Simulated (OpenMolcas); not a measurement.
**A workflow on C2H5AlO (SMILES [CH3][Al]1[CH2][O]1)**

Aim: a single-point energy (HF/ANO-R0), then the energy (CASSCF(2,2)/ANO-R1), then the energy along one coordinate (CASPT2(2,2)/ANO-R1), then an energy scan (SC-NEVPT2(2,2)/ANO-R1), then an energy scan (MC-PDFT[tPBE](2,2)/ANO-R1) of C2H5AlO. 

The calculation is run with OpenMolcas 26.06.

**1. Starting point**

C2H5AlO has 9 atoms, charge 0, and is taken as a singlet. As SMILES, `[CH3][Al]1[CH2][O]1`. The coordinates come from a PBE0-D4/def2-TZVP relaxation.

Bond lengths: C1–Al2 1.934 Å, Al2–C3 1.883 Å, Al2–O4 1.707 Å, C3–O4 1.488 Å, C1–H5 1.093 Å, C1–H6 1.091 Å, C1–H7 1.094 Å, C3–H8 1.091 Å, C3–H9 1.091 Å. Some angles: C1–Al2–C3 171.7°, C1–Al2–O4 139.6°, C3–Al2–O4 48.7°, Al2–C3–O4 59.5°, Al2–O4–C3 71.8°, Al2–C1–H5 110.3°, Al2–C1–H6 112.2°, Al2–C1–H7 110.1°, Al2–C3–H8 123.8°, Al2–C3–H9 123.8°.

**2. The energy at HF/ANO-R0 (sfX2C) (run 1)**

mol.xyz reads:

```xyz
9

C     -0.670900     1.320200    -1.081500
Al     0.051300    -0.076700     0.044200
C      0.678700    -1.280200     1.349300
O      0.789300    -1.609500    -0.097900
H      0.039700     1.575000    -1.872100
H     -0.900200     2.226000    -0.517500
H     -1.591200     0.976800    -1.562100
H      0.038500    -1.980500     1.887700
H      1.653200    -1.197400     1.832800
```

step1.input reads:

```
&GATEWAY
  Coord = mol.xyz
  Basis = ANO-R0
  Group = NoSym

&SEWARD

&SCF
  PrOrbitals = 0

&LOCALISATION
  Occupied
  Freeze
  Pipek-Mezey

&LOCALISATION
  FileOrb = $Project.LocOrb
  Virtual
  Pipek-Mezey
```

Launch:

```bash
$ export MOLCAS_MEM=1860
$ pymolcas step1.input > step1.log
```

The program printed:

```text
--- Start Module: gateway ---
[...]
--- Stop Module: gateway /rc=_RC_ALL_IS_WELL_ ---
[...]
      Basis functions           29
[...]
       Convergence after  14 Iterations
[...]
::    Total SCF energy                               -395.3162776496
[...]
      Total spin, S                                     0.0000000000
[...]
      Total electronic charge=   38.000000
      Total            charge=   -0.000000
[...]
      Dipole Moment (debye):
      Origin of the operator (angstrom)=    0.1852   -0.3572    0.0362
                   X= -9.7069E-01               Y=  1.9765E+00               Z= -6.7043E-01           Total=  2.3018E+00
      Quadrupole Moment (debye*angstrom):
[...]
--- Start Module: localisation ---
[...]
--- Stop Module: localisation /rc=_RC_ALL_IS_WELL_ ---
--- Start Module: localisation ---
[...]
--- Stop Module: localisation /rc=_RC_ALL_IS_WELL_ ---
[...]
```

It took 1.9 s on 1 thread of Intel Xeon 6975P-C (Granite Rapids), shared host; peak memory 0.41 GiB.

**3. The energy at CASSCF(2,2)/ANO-R1 (sfX2C, RICD fitting) (run 2)**

mol.xyz is that of step 2.

step2.input reads:

```
* C2H5AlO CASSCF
>>> EXPORT MOLCAS_PRINT=2

&GATEWAY
  Coord=mol.xyz
  Basis=ANO-R0
  Group=NoSym

&SEWARD

&RASSCF
  FileOrb=$CurrDir/step1.LocOrb
  Alter=2
  1 16 19
  1 20 23
  Spin=1
  Nactel=2 0 0
  Inactive=18
  Ras2=2
  OrbListing=Nothing
>>> COPY $Project.RunFile RUNFIL1
>>> COPY $Project.RasOrb INPORB

&GATEWAY
  Coord=mol.xyz
  Basis=ANO-R1
  Group=NoSym
  RICD

&SEWARD
>>> COPY $Project.RunFile RUNFIL2

&EXPBAS

&RASSCF
  FileOrb=$Project.ExpOrb
  Spin=1
  Nactel=2 0 0
  Inactive=18
  Ras2=2
  OrbListing=Nothing
  OrbAppear=Compact
```

Launch:

```bash
$ export MOLCAS_MEM=1860
$ pymolcas step2.input > step2.log
```

The program printed:

```text
--- Start Module: gateway ---
[...]
      Basis functions           29
[...]
      Number of active orbitals                  2
[...]
      Spin quantum number                      0.0
[...]
      Active orbitals                            2
[...]
      Number of CSFs                             3
[...]
      Number of root(s) required                 1
[...]
      Convergence after 11 iterations
[...]
      printout of CI-coefficients larger than  0.05 for root  1
      energy=    -395.328039
      conf/sym  11     Coeff  Weight
             1  20   0.99432 0.98867
             3  02  -0.10643 0.01133
      Natural orbitals and occupation numbers for root  1
      sym 1:   1.977343   0.022657
      ************************************************************************************************************************
      *                                                    Final results                                                     *
[...]
::    RASSCF root number  1 Total energy:   -395.32803914
[...]
      Basis functions           85
[...]
      Convergence after 12 iterations
[...]
      Natural orbitals and occupation numbers for root  1
      sym 1:   1.976990   0.023010
      ************************************************************************************************************************
      *                                                    Final results                                                     *
[...]
::    RASSCF root number  1 Total energy:   -395.94726635
[...]
      Total electronic charge=   38.000000
      Total            charge=   -0.000000
[...]
      Dipole Moment (debye):
      Origin of the operator (angstrom)=    0.1852   -0.3572    0.0362
                   X= -1.7327E+00               Y=  3.5535E+00               Z= -2.2087E-01           Total=  3.9596E+00
      Quadrupole Moment (debye*angstrom):
[...]
```

Wall time 6 s (1 thread of Intel Xeon 6975P-C (Granite Rapids), shared host); peak memory 0.41 GiB.

**4. The energy along one coordinate at CASPT2(2,2)/ANO-R1 (sfX2C, RICD fitting, ipea shift 0.25 Eh, pt2 variant SS) (run 3)**

step3.input reads:

```
>>> COPY $CurrDir/step2.RasOrb $Project.RasOrb
>>> ForEach K in (1, 2, 3, 4, 5, 6, 7, 8, 9)
&GATEWAY
Coord = $CurrDir/point$K.xyz
Basis = ANO-R1
Group = NoSym
RICD
&SEWARD
&RASSCF
FileOrb = $Project.RasOrb
Spin = 1
Nactel = 2 0 0
Inactive = 18
Ras2 = 2
OrbListing = Nothing
OrbAppear = Compact
&CASPT2
Imaginary = 0.2
Frozen = 8
>>> EndDo
```

Launch:

```bash
$ export MOLCAS_MEM=1860
$ pymolcas step3.input > step3.log
```

The program printed:

```text
[...]
      Basis functions           85
[...]
      Number of active orbitals                  2
[...]
      Spin quantum number                      0.0
[...]
      Active orbitals                            2
[...]
      Number of CSFs                             3
[...]
      Number of root(s) required                 1
[...]
      Convergence after 10 iterations
[...]
      printout of CI-coefficients larger than  0.05 for root  1
      energy=    -395.928018
      conf/sym  11     Coeff  Weight
             1  20   0.99581 0.99165
             3  02  -0.09140 0.00835
      Natural orbitals and occupation numbers for root  1
      sym 1:   1.983292   0.016708
      ************************************************************************************************************************
      *                                                    Final results                                                     *
[...]
::    RASSCF root number  1 Total energy:   -395.92801811
[...]
::    CASPT2 Root  1     Total energy:   -396.45246511
[...]
      Convergence after 10 iterations
[...]
      Natural orbitals and occupation numbers for root  1
      sym 1:   1.976988   0.023012
      ************************************************************************************************************************
      *                                                    Final results                                                     *
[...]
      Convergence after 13 iterations
[...]
      Convergence after 14 iterations
[...]
      Convergence after 12 iterations
[...]
::    RASSCF root number  1 Total energy:   -395.83524427
[...]
::    CASPT2 Root  1     Total energy:   -396.34281845
[...]
      Convergence after 12 iterations
[...]
::    RASSCF root number  1 Total energy:   -395.83392979
[...]
      Reference weight:           0.84916
[...]
::    CASPT2 Root  1     Total energy:   -396.34101723
[...]
```

Wall time 40 s (1 thread of Intel Xeon 6975P-C (Granite Rapids), shared host); peak memory 0.085 GiB.

The scan, from its lowest point:

```
Al2–C1 (Å)  energy (kJ/mol)
     1.741             45.0
     1.934              0.0
     2.127             14.8
     2.417             79.5
     2.804            175.8
     3.288            263.3
     3.868            313.7
     4.641            332.9
     5.802            337.6
```

**5. An energy scan at SC-NEVPT2(2,2)/ANO-R1 (sfX2C, RICD fitting, pt2 variant SC-NEVPT2) (run 4)**

step4.inp reads:

```
>>> COPY $CurrDir/step2.RasOrb $Project.RasOrb
>>> ForEach K in (1, 2, 3, 4, 5, 6, 7, 8, 9)
&gateway
coord=$CurrDir/point$K.xyz
basis=ANO-R1
group=NoSym
ricd
&seward
&rasscf
fileorb=$Project.RasOrb
spin=1
nactel=2 0 0
inactive=18
ras2=2
orblisting=Nothing
orbappear=Compact
&caspt2
sc-nevpt2
frozen=8
>>> EndDo
```

Launch:

```bash
$ export MOLCAS_MEM=1860
$ pymolcas step4.inp > step4.log
```

The program printed:

```text
--- Start Module: gateway ---
[...]
      Basis functions           85
[...]
      Number of active orbitals                  2
[...]
      Spin quantum number                      0.0
[...]
      Active orbitals                            2
[...]
      Number of CSFs                             3
[...]
      Number of root(s) required                 1
[...]
      Convergence after 10 iterations
[...]
      printout of CI-coefficients larger than  0.05 for root  1
      energy=    -395.928018
      conf/sym  11     Coeff  Weight
             1  20   0.99581 0.99165
             3  02  -0.09140 0.00835
      Natural orbitals and occupation numbers for root  1
      sym 1:   1.983292   0.016708
      ************************************************************************************************************************
      *                                                    Final results                                                     *
[...]
::    RASSCF root number  1 Total energy:   -395.92801811
[...]
::    SC-NEVPT2 Root  1     Total energy:   -396.44801185
[...]
      Convergence after 10 iterations
[...]
      Natural orbitals and occupation numbers for root  1
      sym 1:   1.976988   0.023012
      ************************************************************************************************************************
      *                                                    Final results                                                     *
[...]
      Convergence after 13 iterations
[...]
      Convergence after 14 iterations
[...]
      Convergence after 12 iterations
[...]
::    RASSCF root number  1 Total energy:   -395.83524427
[...]
::    SC-NEVPT2 Root  1     Total energy:   -396.34010247
[...]
      Convergence after 12 iterations
[...]
::    RASSCF root number  1 Total energy:   -395.83392979
[...]
::    SC-NEVPT2 Root  1     Total energy:   -396.33848083
[...]
```

Wall time 38 s (1 thread of Intel Xeon 6975P-C (Granite Rapids), shared host); peak memory 0.085 GiB.

The scan, from its lowest point:

```
Al2–C1 (Å)  energy (kJ/mol)
     1.741             46.5
     1.934              0.0
     2.127             13.0
     2.417             75.8
     2.804            172.4
     3.288            261.4
     3.868            311.6
     4.641            329.8
     5.802            334.1
```

**6. An energy scan at MC-PDFT[tPBE](2,2)/ANO-R1 (sfX2C, RICD fitting) (run 5)**

step5.inp reads:

```
* C2H5AlO MC-PDFT
>>> COPY $CurrDir/step2.RasOrb $Project.RasOrb
>>> ForEach K in (1, 2, 3, 4, 5, 6, 7, 8, 9)
&GATEWAY
Coord
$CurrDir/point$K.xyz
Basis
ANO-R1
Group
NoSym
RICD
&SEWARD
&RASSCF
FileOrb
$Project.RasOrb
Spin
1
Nactel
2 0 0
Inactive
18
Ras2
2
OrbListing
Nothing
OrbAppear
Compact
&MCPDFT
KSDFT
T:PBE
>>> EndDo
```

Launch:

```bash
$ export MOLCAS_MEM=1860
$ pymolcas step5.inp > step5.log
```

The program printed:

```text
--- Start Module: gateway ---
[...]
      Basis functions           85
[...]
      Number of active orbitals                  2
[...]
      Spin quantum number                      0.0
[...]
      Active orbitals                            2
[...]
      Number of CSFs                             3
[...]
      Number of root(s) required                 1
[...]
      Convergence after 10 iterations
[...]
      printout of CI-coefficients larger than  0.05 for root  1
      energy=    -395.928018
      conf/sym  11     Coeff  Weight
             1  20   0.99581 0.99165
             3  02  -0.09140 0.00835
      Natural orbitals and occupation numbers for root  1
      sym 1:   1.983292   0.016708
      ************************************************************************************************************************
      *                                                    Final results                                                     *
[...]
::    RASSCF root number  1 Total energy:   -395.92801811
[...]
::    MCPDFT root number  1 Total energy:   -397.02639304
[...]
      Convergence after 10 iterations
[...]
      Natural orbitals and occupation numbers for root  1
      sym 1:   1.976988   0.023012
      ************************************************************************************************************************
      *                                                    Final results                                                     *
[...]
      Convergence after 13 iterations
[...]
      Convergence after 14 iterations
[...]
      Convergence after 12 iterations
[...]
::    RASSCF root number  1 Total energy:   -395.83524427
[...]
::    MCPDFT root number  1 Total energy:   -396.90501086
[...]
      Convergence after 12 iterations
[...]
::    RASSCF root number  1 Total energy:   -395.83392979
[...]
::    MCPDFT root number  1 Total energy:   -396.90369908
[...]
```

Wall time 43 s (1 thread of Intel Xeon 6975P-C (Granite Rapids), shared host); peak memory 0.085 GiB.

The scan, from its lowest point:

```
Al2–C1 (Å)  energy (kJ/mol)
     1.741             41.6
     1.934              0.0
     2.127             16.3
     2.417             82.8
     2.804            184.0
     3.288            281.7
     3.868            339.9
     4.641            360.3
     5.802            363.7
```

**7. Summary of results**

| quantity | value |
| --- | --- |
| run 1, HF/ANO-R0: total energy | -395.31628 Eh |
| run 1, HF/ANO-R0: dipole moment | 2.30 D |
| run 1, HF/ANO-R0: HOMO energy | -9.26 eV |
| run 1, HF/ANO-R0: LUMO energy | 2.20 eV |
| run 1, HF/ANO-R0: HOMO–LUMO gap | 11.45 eV |
| run 2, CASSCF(2,2)/ANO-R1: total energy | -395.94727 Eh |
| run 2, CASSCF(2,2)/ANO-R1: dipole moment (CASSCF density) | 3.96 D |
| run 3, CASPT2(2,2)/ANO-R1: lowest energy of the scan | -396.46960 Eh |
| run 4, SC-NEVPT2(2,2)/ANO-R1: lowest energy of the scan | -396.46572 Eh |
| run 5, MC-PDFT[tPBE](2,2)/ANO-R1: lowest energy of the scan | -397.04224 Eh |

In words: Mulliken charges (run 1, HF/ANO-R0) run from -1.10 on C1 to +1.11 on Al2. Mulliken charges (run 2, CASSCF(2,2)/ANO-R1) run from -0.70 on O4 to +1.07 on Al2; they depend strongly on the basis.
